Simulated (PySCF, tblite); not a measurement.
# C₃H₃BrN₃ radical: geometry, infrared bands and EPR parameters

What infrared bands and EPR parameters should C₃H₃BrN₃ radical (`[CH2]n1cnc(Br)n1`) show?

The runs use tblite 0.8.0 and PySCF 2.14.0, with density-fitted response routines of our own; the level of theory stands in each step. All values are computed, except where a source is named. Atoms are numbered from 0 throughout.

**1. Starting geometry**

10 atoms, charge 0, multiplicity 2; geometry from: force field or distance geometry start.

Bonds of the start (Å): C0–N1 1.37, N1–C2 1.37, C2–N3 1.30, N3–C4 1.38, C4–Br5 1.88, C4–N6 1.33, N6–N1 1.36, C0–H7 1.08, C0–H8 1.08, C2–H9 1.09.

**2. Optimising the geometry with GFN2-xTB**

The job: settings as JSON, then the geometry in Å.

```
{"job": {"kind": "relax", "xc": "GFN2-xTB", "basis": "xTB"}, "charge": 0, "multiplicity": 2}
C     -1.736700    -0.555200     0.052100
N     -0.423200    -0.176100     0.023900
C      0.090900     1.004400    -0.454900
N      1.384600     1.067400    -0.341100
C      1.668800    -0.138700     0.260800
Br     3.424100    -0.655000     0.691900
N      0.617400    -0.916300     0.490200
H     -2.482800     0.126400    -0.339700
H     -1.976600    -1.522900     0.474000
H     -0.557600     1.770600    -0.879800
```

Started as:

```console
$ OMP_NUM_THREADS=1 python probes_run.py task.json out
```

The driver reads the jobs from task.json and runs them one after another.

What it wrote:

```text
step      E/eV     max force
  0    -564.19624    1.360
  1    -564.25347    0.586
  2    -564.27234    0.406
  3    -564.28392    0.233
  4    -564.28767    0.166
  5    -564.28958    0.165
  6    -564.29062    0.117
  7    -564.29171    0.092
  8    -564.29234    0.058
  9    -564.29272    0.071
 10    -564.29300    0.075
 11    -564.29330    0.074
 12    -564.29368    0.067
 13    -564.29418    0.077
 14    -564.29466    0.061
 15    -564.29495    0.039
 16    -564.29508    0.029
 17    -564.29513    0.014
 18    -564.29514    0.009
```

Relaxation path:

```
step  energy from step 0 (eV)  largest force (eV/Å)
   0                   0.0000                1.3601
   1                  -0.0572                0.5859
   2                  -0.0761                0.4057
   3                  -0.0877                0.2327
   4                  -0.0914                0.1658
   5                  -0.0933                0.1651
   6                  -0.0944                0.1174
   7                  -0.0955                0.0916
   8                  -0.0961                0.0583
   9                  -0.0965                0.0706
  10                  -0.0968                0.0748
  11                  -0.0971                0.0736
  12                  -0.0974                0.0666
  13                  -0.0979                0.0773
  14                  -0.0984                0.0613
  15                  -0.0987                0.0386
  16                  -0.0988                0.0287
  17                  -0.0989                0.0140
  18                  -0.0989                0.0088
```

Close pairs (by a distance rule), those that changed most:

```
  bond  before (Å)  after (Å)  change (Å)
 C0–N1       1.367      1.330      -0.038
C4–Br5       1.880      1.846      -0.034
 N3–C4       1.378      1.350      -0.027
 C2–H9       1.090      1.069      -0.021
 N1–N6       1.359      1.344      -0.015
 C0–H7       1.084      1.071      -0.012
 C0–H8       1.083      1.071      -0.011
 C4–N6       1.328      1.317      -0.011
```

The final coordinates are the input of the step that follows.

**3. Harmonic vibrations with GFN2-xTB**

The job: settings as JSON, then the geometry in Å.

```
{"job": {"kind": "ir", "xc": "GFN2-xTB", "basis": "xTB"}, "charge": 0, "multiplicity": 2}
C     -1.702206    -0.560834     0.062661
N     -0.435682    -0.158522     0.021100
C      0.077058     1.025724    -0.465931
N      1.375931     1.044866    -0.326310
C      1.645425    -0.145020     0.252689
Br     3.360153    -0.668557     0.691122
N      0.589038    -0.898301     0.478766
H     -2.463720     0.086431    -0.323529
H     -1.917129    -1.523714     0.479926
H     -0.519986     1.802582    -0.893021
```

What it wrote:

```text
mode    cm-1     km/mol
  1     161.9      0.53
  2     196.8      0.94
  3     299.5      0.04
  4     345.1      4.78
  5     390.7      0.45
  6     444.6      0.91
  7     589.1     44.84
  8     630.8      1.14
  9     654.7     40.47
 10     743.4      9.35
 11     755.8      1.35
 12     963.5      1.22
 13     969.6      7.24
 14    1024.9     30.57
 15    1121.2      9.73
 16    1237.9     20.66
 17    1274.9    151.49
 18    1332.4      1.32
 19    1403.3      5.69
 20    1470.5    141.29
 21    1482.9      1.68
 22    3148.5     13.90
 23    3203.5      1.44
 24    3210.8      4.64
```

Which atoms move in the most intense modes:

```
cm⁻¹  km/mol                      atoms
 589    44.8  H8 43 %, H7 30 %, C0 20 %
 655    40.5  C4 48 %, N3 23 %, N6 19 %
1025    30.6           N6 53 %, C2 24 %
1121     9.7  H9 59 %, C4 15 %, C2 11 %
1238    20.7  N1 46 %, C2 15 %, N6 13 %
1275   151.5           C4 51 %, N3 40 %
1470   141.3  C2 30 %, N3 28 %, C4 15 %
3148    13.9           H7 55 %, H8 41 %
```

**4. EPR parameters: B3LYP/def2-TZVP-core+pcH-1**

Settings changed since step 3:

```diff
@@ -1,2 +1,2 @@
-{"job": {"kind": "ir", "xc": "GFN2-xTB", "basis": "xTB"}, "charge": 0, "multiplicity": 2}
+{"job": {"kind": "epr", "basis": "pcH-1"}, "charge": 0, "multiplicity": 2}
 C     -1.702206    -0.560834     0.062661
```

With the program's defaults for keys left out, this is: UKS B3LYP, def2-TZVP-core on Br, pcH-1 on C H N, non-relativistic, mean-field spin-orbit, GIAO.

What it wrote:

```text
UKS, coarse grid
  cycle   1  E = -2854.41793870  |g| = 1.60e+00
  cycle   2  E = -2854.32920068  |g| = 8.29e-01
  cycle   3  E = -2854.35819310  |g| = 6.44e-01
  cycle   4  E = -2854.50587566  |g| = 1.36e-01
  cycle   5  E = -2854.51051468  |g| = 4.86e-02
  cycle   6  E = -2854.51155951  |g| = 1.65e-02
  cycle   7  E = -2854.51166889  |g| = 4.34e-03
  cycle   8  E = -2854.51167603  |g| = 2.15e-03
  cycle   9  E = -2854.51167809  |g| = 1.11e-03
  cycle  10  E = -2854.51167911  |g| = 3.03e-04
UKS, final grid
  cycle   1  E = -2854.51167710  |g| = 3.43e-04
  cycle   2  E = -2854.51167702  |g| = 5.40e-04
  cycle   3  E = -2854.51167715  |g| = 8.27e-05
  cycle   4  E = -2854.51167716  |g| = 4.16e-05
  cycle   5  E = -2854.51167716  |g| = 2.68e-05
E = -2854.51167716 Eh   <S^2> = 0.7586 (exact 0.7500)
g shifts (ppm)      1          2          3
  rmc          -156       -156       -156
  gc             -1         30         43
  oz_so        -629        -67       3155
  total        -786       -194       3042
hyperfine (MHz)  atom isotope    a_iso     a_fc   dipolar eigenvalues
    0   13C      71.47      71.66    -69.72    -67.73    137.45
    1   14N      -8.98      -8.96     -0.57     -0.36      0.92
    2   13C      14.89      15.00    -15.83    -14.27     30.10
    3   14N       0.92       0.97     -2.48     -2.32      4.80
    4   13C      10.84      10.48    -10.20     -8.87     19.07
    5  79Br       0.56       1.88    -21.99    -11.15     33.14
    6   14N      -0.32      -0.34     -0.29     -0.06      0.34
    7    1H     -55.30     -55.29    -32.02     -0.53     32.55
    8    1H     -57.03     -57.02    -32.70     -0.24     32.94
    9    1H     -13.68     -13.66     -5.78     -2.69      8.47
```

Wall time 2.1 min (1 thread of Arm Neoverse V1, shared host); peak memory 1.1 GiB.

Principal g values 2.00153, 2.00213, 2.00536; g(iso) = 2.00301, against 2.00232 for a free electron.

Hyperfine couplings; where a row names several nuclei, a(iso) is their mean (it holds for fast rotation or exchange) and the dipolar term the largest among them:

```
nuclei  isotope  a(iso) (MHz)  a(iso) (G, at g = 2.0023)  largest dipolar term (MHz)
    C0      13C          71.5                       25.5                       137.4
H7, H8       1H         -56.2                      -20.0                        32.9
    C2      13C          14.9                        5.3                        30.1
    H9       1H         -13.7                       -4.9                         8.5
    C4      13C          10.8                        3.9                        19.1
    N1      14N          -9.0                       -3.2                         0.9
    N3      14N           0.9                        0.3                         4.8
   Br5     79Br           0.6                        0.2                        33.1
    N6      14N          -0.3                       -0.1                         0.3
```

Mulliken spin populations:

```
atom  value (e)
  C0       0.85
  N1      -0.06
  C2       0.16
  N3       0.03
  C4       0.10
 Br5       0.01
  N6       0.00
  H7      -0.04
  H8      -0.04
  H9      -0.01
```

In first order the couplings over 0.8 MHz of 1H, 14N give 54 distinct lines over 52.0 G, if the averaged nuclei exchange fast.

Orbitals, density, ELF and potential are computed afterwards from the orbital file.

ELF in a plane through or near 10 of the atoms.

Ten even steps from ' ' (0.00) to '@' (1.00):
```
                                                        
                                                        
                                                        
          ..::..                                        
        ::++****--    ..==++..    **%%++                
      ::++%%%%%%**    **@@@@==  ==@@@@@@##              
      --**##**##**..  ##@@@@++  ++@@@@@@##              
    ..==++::**::++--::**::++--  ==@@@@%%--              
    ::**##--++::##**--%%++********++..++--..            
    --##%%**--++##--@@====++::--%%..**@@@@##..          
    ::**%%%%##==--++****..--++++++++@@@@@@@@==          
    ..==****--  ..**##****--##++..::@@@@@@@@--          
        ..      **@@==::%%::::**::  ..##%%==            
              ::%%@@@@##++==@@@@%%..                    
              ::##@@%%++..++@@@@@@**                    
                ::====..  ::@@@@@@++                    
                            ##%%++                      
                                                        
                                                        
                                                        
```
The map spans 12.0 Å across and 9.2 Å up, centred on the molecule. Atoms in the plane (x, y in Å): C0 (1.7, 0.5), N1 (0.4, 0.2), C2 (-0.1, -1.1), N3 (-1.4, -1.1), C4 (-1.7, 0.2), Br5 (-3.4, 0.9), N6 (-0.6, 1.0), H7 (2.5, -0.2), H8 (1.9, 1.6), H9 (0.5, -2.0).

log10 of the density (e/Å³) in the same plane.

Ten even steps from ' ' (-4.0) to '@' (2.0):
```
                                                        
                                                        
        ............                                    
    ....::::--::::::..::::::......::::....              
    ..::--======--------------::--------::..            
  ..::--==++++++++====++++++======++++==--::..          
  ::--==++******++++++******++==++****++==--..          
..::--++**##@@##**++****%%##**++****##**==--::          
..::==++**%%@@##****##############@@##**++==::..        
..::--++****##****##@@##****%%########**++==--..        
..::--==++++**++****##******####******##**==--..        
  ..::--========++**####**####**++++++**++==::..        
    ..::::----==++**%%%%##@@##**++======--::..          
      ....::::--++**********##**++==--::::..            
          ..::--==++++++++++****++==::....              
              ::----------==++====--..                  
                ..::::::::--------::..                  
                      ......::::..                      
                                                        
                                                        
```
The map spans 12.0 Å across and 9.2 Å up, centred on the molecule. Atoms in the plane (x, y in Å): C0 (1.7, 0.5), N1 (0.4, 0.2), C2 (-0.1, -1.1), N3 (-1.4, -1.1), C4 (-1.7, 0.2), Br5 (-3.4, 0.9), N6 (-0.6, 1.0), H7 (2.5, -0.2), H8 (1.9, 1.6), H9 (0.5, -2.0).

On the surface of density 0.002 e/bohr³ the electrostatic potential runs from -1.60 V near N3 to 1.83 V near H9.

The spin density lies nearest to C0 50 %; C2 11 %; H7, H8 about 8 % each; C4 7 %.

**5. Outcome**

| quantity | value |
| --- | --- |
| strongest single infrared mode (GFN2-xTB) | 1275 cm⁻¹, 151 km/mol |
| zero-point energy (GFN2-xTB) | 38.7 kcal/mol |
| g(iso) (B3LYP) | 2.00301 |
| ⟨S²⟩ | 0.759 (exact 0.75) |
| largest a(iso) (averaged by class) | 13C on C0, 71.5 MHz |
| surface potential, least and greatest | -1.60 V and 1.83 V |

What this shows: Relaxing lowered the energy by 0.099 eV in 18 steps; the close pair that moved most is C0–N1, from 1.367 to 1.330 Å. No mode is imaginary among the 24: a minimum at this level. The strongest single mode, at 1275 cm⁻¹, moves mainly C4 and N3. GFN2-xTB is a fitted tight-binding method: band positions and strengths are rough. Its intensities can rank the bands wrongly. Most of the unpaired spin sits on C0 (0.85 e). The isotropic g lies 0.7 ppt above the free-electron value. The hyperfine terms hold no scalar relativity, which the heavier nuclei need.
